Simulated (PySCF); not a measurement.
# CH₆F₂P₂Si: core binding energies at several levels of theory

How much do the core binding energies of CH₆F₂P₂Si (`FC(F)[SiH](P)P`) depend on the level of theory, and what does each level cost?

Programs: PySCF 2.14.0, with density-fitted response routines of our own. Each step states its level of theory. These are calculated values for one molecule in the gas phase, unless marked as measured. Atoms are numbered from 0 throughout.

### Step 1. Starting geometry

12 atoms, charge 0, multiplicity 1; geometry from: GFN2-xTB. The atoms were then displaced at random by about 0.01 Å, so the start is not that level's minimum.

Bonds of the start (Å): F0–C1 1.39, C1–F2 1.37, C1–Si3 1.91, Si3–P4 2.27, Si3–P5 2.26, C1–H6 1.10, Si3–H7 1.46, P4–H8 1.42, P4–H9 1.38, P5–H10 1.39, P5–H11 1.39.

### Step 2. Relaxing the molecule at PBE0-D3(BJ)/def2-SVP

What the job is given:

```
{"job": {"xc": "PBE0", "basis": "def2-SVP", "d3": "d3bj", "grid": 1, "shake": 0.01, "kind": "geom"}, "charge": 0, "multiplicity": 1}
F      2.559290    -0.333410     0.759940
C      1.600540     0.552850     0.280080
F      1.114190     1.234640     1.358080
Si     0.184250    -0.410020    -0.566370
P     -1.125770     1.213660    -1.472450
P     -0.586370    -1.808650     1.037660
H      2.135940     1.284820    -0.351060
H      0.800120    -1.162020    -1.656600
H     -1.577230     1.712620    -0.224450
H     -2.241260     0.413280    -1.620340
H     -1.874640    -1.929520     0.526490
H     -0.949380    -0.796540     1.920000
```

Command:

```console
OMP_NUM_THREADS=1 python probes_run.py task.json out
```

One launch serves the whole session: the jobs run in the order shown.

Output:

```text
step   0  E = -1212.49650328  max force = 0.019576
step   1  E = -1212.50033035  max force = 0.005389
step   2  E = -1212.50056793  max force = 0.001914
step   3  E = -1212.50064599  max force = 0.000711
step   4  E = -1212.50070072  max force = 0.001076
step   5  E = -1212.50073208  max force = 0.000919
step   6  E = -1212.50078374  max force = 0.000708
step   7  E = -1212.50084351  max force = 0.000573
step   8  E = -1212.50088061  max force = 0.000503
step   9  E = -1212.50088967  max force = 0.000309
optimisation converged
```

It took 67 s on 1 thread of Arm Neoverse V1, shared host; peak memory 0.53 GiB.

The steps of the relaxation:

```csv
step,energy from step 0 (eV),largest force component (eV/Å)
0,0.0000,1.0066
1,-0.1041,0.2771
2,-0.1106,0.0984
3,-0.1127,0.0366
4,-0.1142,0.0553
5,-0.1151,0.0473
6,-0.1165,0.0364
7,-0.1181,0.0295
8,-0.1191,0.0259
9,-0.1194,0.0159
```

Close pairs (by a distance rule), those that changed most:

```csv
bond,before (Å),after (Å),change (Å)
P4–H9,1.381,1.429,+0.048
P5–H11,1.391,1.430,+0.039
P5–H10,1.391,1.430,+0.039
F0–C1,1.391,1.357,-0.034
Si3–H7,1.461,1.494,+0.033
C1–Si3,1.910,1.929,+0.018
P4–H8,1.418,1.428,+0.010
Si3–P4,2.275,2.265,-0.010
```

The end geometry stands in the next job.

```csv
at the end point,value
point group (found at 0.08 Å tolerance),C1
"rotational constants (GHz, main isotopes)","1.785, 1.380, 0.930"
dipole moment (D),1.88
```

### Step 3. Core holes by ΔSCF: SCAN, X2C

What the job is given:

```
{"job": {"kind": "xps"}, "charge": 0, "multiplicity": 1}
F      2.468019    -0.337861     0.988472
C      1.659902     0.553112     0.361129
F      1.136098     1.384106     1.306344
Si     0.216498    -0.362723    -0.531596
P     -1.106418     1.267802    -1.380471
P     -0.622591    -1.800667     0.999081
H      2.285942     1.167271    -0.313130
H      0.797280    -1.131441    -1.673363
H     -1.740955     1.525261    -0.127303
H     -2.109333     0.345293    -1.811650
H     -1.883182    -1.905920     0.332161
H     -1.058117    -0.731117     1.842147
```

With the program's defaults for keys left out, this is: delta-SCF UKS SCAN, pcX-2 on the ionised atom, pcseg-1 elsewhere, spin-free X2C.

Output:

```text
ground state, core basis on atom 0 (F), 157 functions
  cycle   1  E = -1215.67564473  |g| = 6.63e-01
  cycle   2  E = -1215.53384323  |g| = 1.17e+00
  cycle   3  E = -1215.74715195  |g| = 8.43e-02
  cycle   4  E = -1215.74851521  |g| = 4.12e-02
  cycle   5  E = -1215.74890276  |g| = 1.48e-02
  cycle   6  E = -1215.74893865  |g| = 4.69e-03
  cycle   7  E = -1215.74894312  |g| = 7.98e-04
  cycle   8  E = -1215.74894182  |g| = 3.60e-04
  E(ground) = -1215.82178318 Eh
hole in F 1s of atom 0
  cycle   1  E = -1189.37618953  |g| = 2.58e+00
  cycle   2  E = -1187.73073432  |g| = 2.57e+00
  cycle   3  E = -1189.54687632  |g| = 1.06e+00
  cycle   4  E = -1190.22818769  |g| = 3.45e-01
  cycle   5  E = -1190.25936523  |g| = 1.92e-01
  cycle   6  E = -1190.27072645  |g| = 7.37e-02
  cycle   7  E = -1190.27258074  |g| = 1.15e-02
  cycle   8  E = -1190.27266279  |g| = 4.32e-03
  cycle   9  E = -1190.27267573  |g| = 6.90e-04
  cycle  10  E = -1190.27267535  |g| = 4.22e-04
  E(ion) = -1190.35183189 Eh   <S^2> = 0.7572   hole on atom = 1.000   binding energy = 693.073 eV
ground state, core basis on atom 1 (C), 157 functions
  cycle   1  E = -1215.71125011  |g| = 9.62e-02
  cycle   2  E = -1215.70921548  |g| = 1.37e-01
  cycle   3  E = -1215.71211060  |g| = 2.08e-02
  cycle   4  E = -1215.71217166  |g| = 8.30e-03
  cycle   5  E = -1215.71218284  |g| = 1.27e-03
  cycle   6  E = -1215.71218421  |g| = 4.11e-04
  E(ground) = -1215.78220185 Eh
hole in C 1s of atom 1
  cycle   1  E = -1204.31056450  |g| = 1.50e+00
  cycle   2  E = -1197.77060952  |g| = 3.28e+00
  cycle   3  E = -1204.42903861  |g| = 9.63e-01
  cycle   4  E = -1204.75110045  |g| = 5.79e-01
  cycle   5  E = -1204.86244089  |g| = 1.64e-01
  cycle   6  E = -1204.87064756  |g| = 5.23e-02
  cycle   7  E = -1204.87215155  |g| = 2.12e-02
  cycle   8  E = -1204.87232025  |g| = 1.10e-02
  cycle   9  E = -1204.87237157  |g| = 3.10e-03
  cycle  10  E = -1204.87237668  |g| = 1.35e-03
  cycle  11  E = -1204.87237908  |g| = 5.22e-04
  cycle  12  E = -1204.87237839  |g| = 2.55e-04
  E(ion) = -1204.94370961 Eh   <S^2> = 0.7724   hole on atom = 1.000   binding energy = 294.930 eV
ground state, core basis on atom 3 (Si), 168 functions
  cycle   1  E = -1215.79854767  |g| = 2.86e-01
  cycle   2  E = -1215.79861324  |g| = 2.96e-02
  cycle   3  E = -1215.79856746  |g| = 2.39e-02
  cycle   4  E = -1215.79867147  |g| = 7.11e-03
  cycle   5  E = -1215.79868919  |g| = 1.12e-03
  cycle   6  E = -1215.79868774  |g| = 1.97e-04
  E(ground) = -1215.82748025 Eh
hole in Si 1s of atom 3
  cycle   1  E = -1146.84457200  |g| = 4.35e+00
  cycle   2  E = -1146.45879895  |g| = 2.36e+00
  cycle   3  E = -1146.96346650  |g| = 1.16e+00
  cycle   4  E = -1147.82298052  |g| = 4.22e-01
  cycle   5  E = -1147.91633037  |g| = 1.60e-01
  cycle   6  E = -1147.92373441  |g| = 7.01e-02
  cycle   7  E = -1147.92578007  |g| = 9.75e-03
  cycle   8  E = -1147.92584224  |g| = 3.02e-03
  cycle   9  E = -1147.92584674  |g| = 1.41e-03
  cycle  10  E = -1147.92584996  |g| = 4.88e-04
  E(ion) = -1147.96452031 Eh   <S^2> = 0.7530   hole on atom = 1.000   binding energy = 1846.645 eV
hole in Si 2p of atom 3
  cycle   1  E = -1211.50429413  |g| = 1.25e+00
  cycle   2  E = -1211.00376052  |g| = 1.38e+00
  cycle   3  E = -1211.73197144  |g| = 4.22e-01
  cycle   4  E = -1211.83982381  |g| = 1.41e-01
  cycle   5  E = -1211.84609826  |g| = 7.42e-02
  cycle   6  E = -1211.84855921  |g| = 9.11e-03
  cycle   7  E = -1211.84860027  |g| = 2.95e-03
  cycle   8  E = -1211.84860679  |g| = 1.32e-03
  cycle   9  E = -1211.84860768  |g| = 3.60e-04
  E(ion) = -1211.89010909 Eh   <S^2> = 0.7524   hole on atom = 1.002   binding energy = 107.141 eV
  2p3/2 = 106.939 eV   2p1/2 = 107.562 eV
ground state, core basis on atom 4 (P), 168 functions
  cycle   1  E = -1215.81683802  |g| = 3.40e-01
  cycle   2  E = -1215.81654265  |g| = 4.77e-02
  cycle   3  E = -1215.81586461  |g| = 6.70e-02
  cycle   4  E = -1215.81735755  |g| = 4.49e-03
  cycle   5  E = -1215.81736476  |g| = 2.60e-03
  cycle   6  E = -1215.81736527  |g| = 5.18e-04
  cycle   7  E = -1215.81736720  |g| = 1.16e-04
  E(ground) = -1215.85789858 Eh
hole in P 1s of atom 4
  cycle   1  E = -1135.64525424  |g| = 4.72e+00
  cycle   2  E = -1133.39593141  |g| = 2.75e+00
  cycle   3  E = -1125.42050701  |g| = 2.84e+00
  cycle   4  E = -1136.73528300  |g| = 3.30e-01
  cycle   5  E = -1136.72991001  |g| = 3.75e-01
  cycle   6  E = -1136.80117321  |g| = 6.67e-02
  cycle   7  E = -1136.80268702  |g| = 2.89e-02
  cycle   8  E = -1136.80302262  |g| = 8.56e-03
  cycle   9  E = -1136.80306082  |g| = 2.99e-03
  cycle  10  E = -1136.80306710  |g| = 9.34e-04
  cycle  11  E = -1136.80306859  |g| = 3.67e-04
  E(ion) = -1136.84467180 Eh   <S^2> = 0.7521   hole on atom = 1.000   binding energy = 2150.059 eV
hole in P 2p of atom 4
  cycle   1  E = -1210.38270785  |g| = 1.38e+00
  cycle   2  E = -1208.24381551  |g| = 1.90e+00
  cycle   3  E = -1210.31031399  |g| = 7.95e-01
  cycle   4  E = -1210.77030390  |g| = 1.52e-01
  cycle   5  E = -1210.77083266  |g| = 1.56e-01
  cycle   6  E = -1210.77973477  |g| = 4.29e-02
  cycle   7  E = -1210.78042398  |g| = 1.26e-02
  cycle   8  E = -1210.78051035  |g| = 5.23e-03
  cycle   9  E = -1210.78052175  |g| = 2.40e-03
  cycle  10  E = -1210.78052502  |g| = 7.18e-04
  cycle  11  E = -1210.78052463  |g| = 4.53e-04
  E(ion) = -1210.83192384 Eh   <S^2> = 0.7538   hole on atom = 1.002   binding energy = 136.764 eV
  2p3/2 = 136.528 eV   2p1/2 = 137.418 eV
```

Run time: 38 s. Hardware: 1 thread of Arm Neoverse V1, shared host; peak memory 0.63 GiB.

The holes in one table. −ε is the ground-state orbital energy:

```csv
hole,stands for,environment,ΔSCF (eV; 2p as the shell's mean),−ε (eV),⟨S²⟩
F1s on F0,"F0, F2",fluorine of a CF2 group,693.07,667.2,0.757
C1s on C1,C1,sp3 CH bonded to 2 F and Si,294.93,277.9,0.772
Si1s on Si3,Si3,"silicon bonded to C, 2 P, H",1846.65,1794.1,0.753
Si2p on Si3,Si3,"silicon bonded to C, 2 P, H",107.15,96.9,0.752
P1s on P4,"P4, P5","phosphorus bonded to Si, 2 H",2150.06,2093.1,0.752
P2p on P4,"P4, P5","phosphorus bonded to Si, 2 H",136.82,126.1,0.754
```

Each hole run stands for the others of its class of like atoms.

With the spin-orbit splitting: Si3 2p3/2 106.94, 2p1/2 107.56 eV; P4 2p3/2 136.53, 2p1/2 137.42 eV. The table gives each 2p level as the mean over the whole 2p shell (two parts 2p3/2, one part 2p1/2), which differs a little from the single hole in the log.

### Step 4. Core-electron binding energies: B3LYP, X2C

The job, as its differences from that of step 3:

```diff
@@ -1,2 +1,2 @@
-{"job": {"kind": "xps"}, "charge": 0, "multiplicity": 1}
+{"job": {"kind": "xps", "xc": "B3LYP"}, "charge": 0, "multiplicity": 1}
 F      2.468019    -0.337861     0.988472
```

With the program's defaults for keys left out, this is: delta-SCF UKS B3LYP, pcX-2 on the ionised atom, pcseg-1 elsewhere, spin-free X2C.

Output:

```text
ground state, core basis on atom 0 (F), 157 functions
  cycle   1  E = -1215.78056227  |g| = 6.54e-01
  cycle   2  E = -1215.67653390  |g| = 1.06e+00
  cycle   3  E = -1215.85231166  |g| = 4.85e-02
  cycle   4  E = -1215.85271588  |g| = 2.59e-02
  cycle   5  E = -1215.85286122  |g| = 8.82e-03
  cycle   6  E = -1215.85287431  |g| = 2.28e-03
  cycle   7  E = -1215.85287686  |g| = 2.56e-04
  E(ground) = -1215.85256954 Eh
hole in F 1s of atom 0
  cycle   1  E = -1189.49183951  |g| = 2.60e+00
  cycle   2  E = -1187.99100938  |g| = 2.57e+00
  cycle   3  E = -1189.84388214  |g| = 9.56e-01
  cycle   4  E = -1190.36307697  |g| = 3.07e-01
  cycle   5  E = -1190.38786249  |g| = 1.52e-01
  cycle   6  E = -1190.39466786  |g| = 5.36e-02
  cycle   7  E = -1190.39560671  |g| = 6.74e-03
  cycle   8  E = -1190.39563539  |g| = 2.20e-03
  cycle   9  E = -1190.39563956  |g| = 2.97e-04
  E(ion) = -1190.39536396 Eh   <S^2> = 0.7550   hole on atom = 1.000   binding energy = 692.726 eV
ground state, core basis on atom 1 (C), 157 functions
  cycle   1  E = -1215.80914150  |g| = 7.43e-02
  cycle   2  E = -1215.80818835  |g| = 9.87e-02
  cycle   3  E = -1215.80976661  |g| = 1.02e-02
  cycle   4  E = -1215.80978626  |g| = 2.55e-03
  cycle   5  E = -1215.80978323  |g| = 4.81e-04
  E(ground) = -1215.80930746 Eh
hole in C 1s of atom 1
  cycle   1  E = -1204.41470443  |g| = 1.51e+00
  cycle   2  E = -1198.07333239  |g| = 3.28e+00
  cycle   3  E = -1204.63428115  |g| = 8.40e-01
  cycle   4  E = -1204.88264022  |g| = 4.92e-01
  cycle   5  E = -1204.96542595  |g| = 1.26e-01
  cycle   6  E = -1204.97062500  |g| = 3.12e-02
  cycle   7  E = -1204.97119082  |g| = 9.51e-03
  cycle   8  E = -1204.97124299  |g| = 4.62e-03
  cycle   9  E = -1204.97125267  |g| = 1.58e-03
  cycle  10  E = -1204.97125456  |g| = 6.97e-04
  cycle  11  E = -1204.97125457  |g| = 2.23e-04
  E(ion) = -1204.97077364 Eh   <S^2> = 0.7618   hole on atom = 1.000   binding energy = 294.932 eV
ground state, core basis on atom 3 (Si), 168 functions
  cycle   1  E = -1215.86816643  |g| = 1.63e-01
  cycle   2  E = -1215.86817739  |g| = 3.89e-02
  cycle   3  E = -1215.86819354  |g| = 3.04e-02
  cycle   4  E = -1215.86838995  |g| = 5.69e-03
  cycle   5  E = -1215.86839367  |g| = 1.12e-03
  cycle   6  E = -1215.86839481  |g| = 1.01e-04
  E(ground) = -1215.86809131 Eh
hole in Si 1s of atom 3
  cycle   1  E = -1146.95444135  |g| = 4.39e+00
  cycle   2  E = -1146.88417718  |g| = 2.22e+00
  cycle   3  E = -1147.46934976  |g| = 9.40e-01
  cycle   4  E = -1147.98294217  |g| = 3.54e-01
  cycle   5  E = -1148.05390634  |g| = 1.03e-01
  cycle   6  E = -1148.05692183  |g| = 4.02e-02
  cycle   7  E = -1148.05756119  |g| = 4.12e-03
  cycle   8  E = -1148.05757249  |g| = 1.17e-03
  cycle   9  E = -1148.05757278  |g| = 3.34e-04
  E(ion) = -1148.05728325 Eh   <S^2> = 0.7521   hole on atom = 1.000   binding energy = 1845.226 eV
hole in Si 2p of atom 3
  cycle   1  E = -1211.58369606  |g| = 1.24e+00
  cycle   2  E = -1211.31240990  |g| = 1.23e+00
  cycle   3  E = -1211.87375438  |g| = 3.04e-01
  cycle   4  E = -1211.92950496  |g| = 1.01e-01
  cycle   5  E = -1211.93304097  |g| = 4.94e-02
  cycle   6  E = -1211.93405852  |g| = 3.82e-03
  cycle   7  E = -1211.93406636  |g| = 1.15e-03
  cycle   8  E = -1211.93406701  |g| = 5.40e-04
  cycle   9  E = -1211.93406703  |g| = 1.47e-04
  E(ion) = -1211.93379423 Eh   <S^2> = 0.7526   hole on atom = 1.002   binding energy = 107.058 eV
  2p3/2 = 106.862 eV   2p1/2 = 107.480 eV
ground state, core basis on atom 4 (P), 168 functions
  cycle   1  E = -1215.89652837  |g| = 1.92e-01
  cycle   2  E = -1215.89662634  |g| = 3.36e-02
  cycle   3  E = -1215.89665147  |g| = 2.06e-02
  cycle   4  E = -1215.89673732  |g| = 5.74e-03
  cycle   5  E = -1215.89674466  |g| = 1.00e-03
  cycle   6  E = -1215.89674461  |g| = 1.70e-04
  E(ground) = -1215.89642491 Eh
hole in P 1s of atom 4
  cycle   1  E = -1135.79738660  |g| = 4.76e+00
  cycle   2  E = -1134.44095581  |g| = 2.49e+00
  cycle   3  E = -1129.42313399  |g| = 2.47e+00
  cycle   4  E = -1136.92328511  |g| = 1.90e-01
  cycle   5  E = -1136.93036935  |g| = 1.64e-01
  cycle   6  E = -1136.94754772  |g| = 2.39e-02
  cycle   7  E = -1136.94779927  |g| = 1.09e-02
  cycle   8  E = -1136.94785196  |g| = 3.49e-03
  cycle   9  E = -1136.94785724  |g| = 1.41e-03
  cycle  10  E = -1136.94785850  |g| = 3.16e-04
  E(ion) = -1136.94759286 Eh   <S^2> = 0.7518   hole on atom = 1.000   binding energy = 2148.307 eV
hole in P 2p of atom 4
  cycle   1  E = -1210.48910904  |g| = 1.37e+00
  cycle   2  E = -1210.20581206  |g| = 1.27e+00
  cycle   3  E = -1210.79964517  |g| = 3.17e-01
  cycle   4  E = -1210.86864067  |g| = 1.23e-01
  cycle   5  E = -1210.87631668  |g| = 5.73e-02
  cycle   6  E = -1210.87765629  |g| = 1.13e-02
  cycle   7  E = -1210.87771042  |g| = 2.89e-03
  cycle   8  E = -1210.87771543  |g| = 1.11e-03
  cycle   9  E = -1210.87771566  |g| = 2.87e-04
  E(ion) = -1210.87744567 Eh   <S^2> = 0.7525   hole on atom = 1.002   binding energy = 136.573 eV
  2p3/2 = 136.337 eV   2p1/2 = 137.221 eV
```

Wall time 54 s (1 thread of Arm Neoverse V1, shared host); peak memory 0.8 GiB.

The holes in one table. −ε is the ground-state orbital energy:

```csv
hole,stands for,environment,ΔSCF (eV; 2p as the shell's mean),−ε (eV),⟨S²⟩
F1s on F0,"F0, F2",fluorine of a CF2 group,692.73,672.6,0.755
C1s on C1,C1,sp3 CH bonded to 2 F and Si,294.93,281.2,0.762
Si1s on Si3,Si3,"silicon bonded to C, 2 P, H",1845.23,1803.6,0.752
Si2p on Si3,Si3,"silicon bonded to C, 2 P, H",107.07,99.5,0.753
P1s on P4,"P4, P5","phosphorus bonded to Si, 2 H",2148.31,2102.5,0.752
P2p on P4,"P4, P5","phosphorus bonded to Si, 2 H",136.63,128.3,0.752
```

Each hole run stands for the others of its class of like atoms.

With the spin-orbit splitting: Si3 2p3/2 106.86, 2p1/2 107.48 eV; P4 2p3/2 136.34, 2p1/2 137.22 eV. The table gives each 2p level as the mean over the whole 2p shell (two parts 2p3/2, one part 2p1/2), which differs a little from the single hole in the log.

### Step 5. X-ray photoelectron lines: PBE0, X2C

The job, as its differences from that of step 4:

```diff
@@ -1,2 +1,2 @@
-{"job": {"kind": "xps", "xc": "B3LYP"}, "charge": 0, "multiplicity": 1}
+{"job": {"kind": "xps", "xc": "PBE0"}, "charge": 0, "multiplicity": 1}
 F      2.468019    -0.337861     0.988472
```

With the program's defaults for keys left out, this is: delta-SCF UKS PBE0, pcX-2 on the ionised atom, pcseg-1 elsewhere, spin-free X2C.

Output:

```text
ground state, core basis on atom 0 (F), 157 functions
  cycle   1  E = -1215.09977788  |g| = 6.21e-01
  cycle   2  E = -1215.02756053  |g| = 9.35e-01
  cycle   3  E = -1215.16711317  |g| = 4.31e-02
  cycle   4  E = -1215.16745410  |g| = 2.03e-02
  cycle   5  E = -1215.16755256  |g| = 7.22e-03
  cycle   6  E = -1215.16756000  |g| = 1.85e-03
  cycle   7  E = -1215.16756009  |g| = 2.16e-04
  E(ground) = -1215.16730454 Eh
hole in F 1s of atom 0
  cycle   1  E = -1188.82421820  |g| = 2.60e+00
  cycle   2  E = -1187.54718487  |g| = 2.46e+00
  cycle   3  E = -1189.26284331  |g| = 8.88e-01
  cycle   4  E = -1189.70350571  |g| = 2.80e-01
  cycle   5  E = -1189.72507664  |g| = 1.35e-01
  cycle   6  E = -1189.73047394  |g| = 4.39e-02
  cycle   7  E = -1189.73110893  |g| = 5.85e-03
  cycle   8  E = -1189.73113077  |g| = 1.86e-03
  cycle   9  E = -1189.73113319  |g| = 2.95e-04
  E(ion) = -1189.73090996 Eh   <S^2> = 0.7556   hole on atom = 1.000   binding energy = 692.160 eV
ground state, core basis on atom 1 (C), 157 functions
  cycle   1  E = -1215.12402421  |g| = 9.32e-02
  cycle   2  E = -1215.12298779  |g| = 1.09e-01
  cycle   3  E = -1215.12486032  |g| = 1.55e-02
  cycle   4  E = -1215.12490315  |g| = 2.62e-03
  cycle   5  E = -1215.12490339  |g| = 4.14e-04
  E(ground) = -1215.12446118 Eh
hole in C 1s of atom 1
  cycle   1  E = -1203.74941487  |g| = 1.51e+00
  cycle   2  E = -1197.66152628  |g| = 3.19e+00
  cycle   3  E = -1203.98227821  |g| = 8.16e-01
  cycle   4  E = -1204.22767220  |g| = 4.52e-01
  cycle   5  E = -1204.29972478  |g| = 1.22e-01
  cycle   6  E = -1204.30471945  |g| = 2.64e-02
  cycle   7  E = -1204.30511664  |g| = 8.74e-03
  cycle   8  E = -1204.30516385  |g| = 4.04e-03
  cycle   9  E = -1204.30517188  |g| = 1.59e-03
  cycle  10  E = -1204.30517333  |g| = 7.93e-04
  cycle  11  E = -1204.30517380  |g| = 2.51e-04
  E(ion) = -1204.30471432 Eh   <S^2> = 0.7662   hole on atom = 1.000   binding energy = 294.420 eV
ground state, core basis on atom 3 (Si), 168 functions
  cycle   1  E = -1215.18245630  |g| = 2.08e-01
  cycle   2  E = -1215.18246830  |g| = 3.18e-02
  cycle   3  E = -1215.18245047  |g| = 2.96e-02
  cycle   4  E = -1215.18264800  |g| = 3.89e-03
  cycle   5  E = -1215.18265056  |g| = 8.55e-04
  cycle   6  E = -1215.18265007  |g| = 8.50e-05
  E(ground) = -1215.18236598 Eh
hole in Si 1s of atom 3
  cycle   1  E = -1146.29723324  |g| = 4.39e+00
  cycle   2  E = -1146.40832577  |g| = 2.07e+00
  cycle   3  E = -1146.94783236  |g| = 8.31e-01
  cycle   4  E = -1147.34715859  |g| = 2.96e-01
  cycle   5  E = -1147.39683315  |g| = 8.18e-02
  cycle   6  E = -1147.39880433  |g| = 2.84e-02
  cycle   7  E = -1147.39913282  |g| = 2.89e-03
  cycle   8  E = -1147.39913652  |g| = 8.87e-04
  cycle   9  E = -1147.39913857  |g| = 2.93e-04
  E(ion) = -1147.39885629 Eh   <S^2> = 0.7523   hole on atom = 1.000   binding energy = 1844.483 eV
hole in Si 2p of atom 3
  cycle   1  E = -1210.90879277  |g| = 1.23e+00
  cycle   2  E = -1210.73377025  |g| = 1.13e+00
  cycle   3  E = -1211.20784297  |g| = 2.76e-01
  cycle   4  E = -1211.25440578  |g| = 8.48e-02
  cycle   5  E = -1211.25692798  |g| = 4.09e-02
  cycle   6  E = -1211.25762256  |g| = 2.99e-03
  cycle   7  E = -1211.25762841  |g| = 1.03e-03
  cycle   8  E = -1211.25762861  |g| = 5.14e-04
  cycle   9  E = -1211.25763039  |g| = 1.64e-04
  E(ion) = -1211.25735982 Eh   <S^2> = 0.7532   hole on atom = 1.002   binding energy = 106.805 eV
  2p3/2 = 106.610 eV   2p1/2 = 107.226 eV
ground state, core basis on atom 4 (P), 168 functions
  cycle   1  E = -1215.21091554  |g| = 2.42e-01
  cycle   2  E = -1215.21099146  |g| = 2.35e-02
  cycle   3  E = -1215.21099761  |g| = 1.58e-02
  cycle   4  E = -1215.21103661  |g| = 4.65e-03
  cycle   5  E = -1215.21104294  |g| = 6.58e-04
  cycle   6  E = -1215.21104271  |g| = 1.05e-04
  E(ground) = -1215.21075731 Eh
hole in P 1s of atom 4
  cycle   1  E = -1135.13699039  |g| = 4.76e+00
  cycle   2  E = -1135.24759893  |g| = 2.09e+00
  cycle   3  E = -1135.78192282  |g| = 8.63e-01
  cycle   4  E = -1136.23858461  |g| = 2.72e-01
  cycle   5  E = -1136.28364245  |g| = 9.83e-02
  cycle   6  E = -1136.28699959  |g| = 3.34e-02
  cycle   7  E = -1136.28738052  |g| = 7.77e-03
  cycle   8  E = -1136.28741399  |g| = 1.56e-03
  cycle   9  E = -1136.28741565  |g| = 7.01e-04
  cycle  10  E = -1136.28741589  |g| = 2.23e-04
  E(ion) = -1136.28716497 Eh   <S^2> = 0.7519   hole on atom = 1.000   binding energy = 2147.620 eV
hole in P 2p of atom 4
  cycle   1  E = -1209.81159721  |g| = 1.36e+00
  cycle   2  E = -1209.74725028  |g| = 1.09e+00
  cycle   3  E = -1210.15802157  |g| = 2.36e-01
  cycle   4  E = -1210.19423320  |g| = 9.50e-02
  cycle   5  E = -1210.19911713  |g| = 3.81e-02
  cycle   6  E = -1210.19970905  |g| = 7.25e-03
  cycle   7  E = -1210.19973237  |g| = 1.68e-03
  cycle   8  E = -1210.19973344  |g| = 7.17e-04
  cycle   9  E = -1210.19973363  |g| = 2.02e-04
  E(ion) = -1210.19947726 Eh   <S^2> = 0.7529   hole on atom = 1.002   binding energy = 136.364 eV
  2p3/2 = 136.125 eV   2p1/2 = 137.007 eV
```

It took 53 s on 1 thread of Arm Neoverse V1, shared host; peak memory 0.73 GiB.

Binding energies by hole, beside the orbital energy of the ground state; the difference holds orbital relaxation and, for a density functional, its self-interaction error:

```csv
hole,stands for,environment,ΔSCF (eV; 2p as the shell's mean),−ε (eV),⟨S²⟩
F1s on F0,"F0, F2",fluorine of a CF2 group,692.16,675.1,0.756
C1s on C1,C1,sp3 CH bonded to 2 F and Si,294.42,282.6,0.766
Si1s on Si3,Si3,"silicon bonded to C, 2 P, H",1844.48,1807.4,0.752
Si2p on Si3,Si3,"silicon bonded to C, 2 P, H",106.82,100.3,0.753
P1s on P4,"P4, P5","phosphorus bonded to Si, 2 H",2147.62,2106.8,0.752
P2p on P4,"P4, P5","phosphorus bonded to Si, 2 H",136.42,129.3,0.753
```

Each hole run stands for the others of its class of like atoms.

With the spin-orbit splitting: Si3 2p3/2 106.61, 2p1/2 107.23 eV; P4 2p3/2 136.13, 2p1/2 137.01 eV. The table gives each 2p level as the mean over the whole 2p shell (two parts 2p3/2, one part 2p1/2), which differs a little from the single hole in the log.

(Continued in part 2 of 3.)
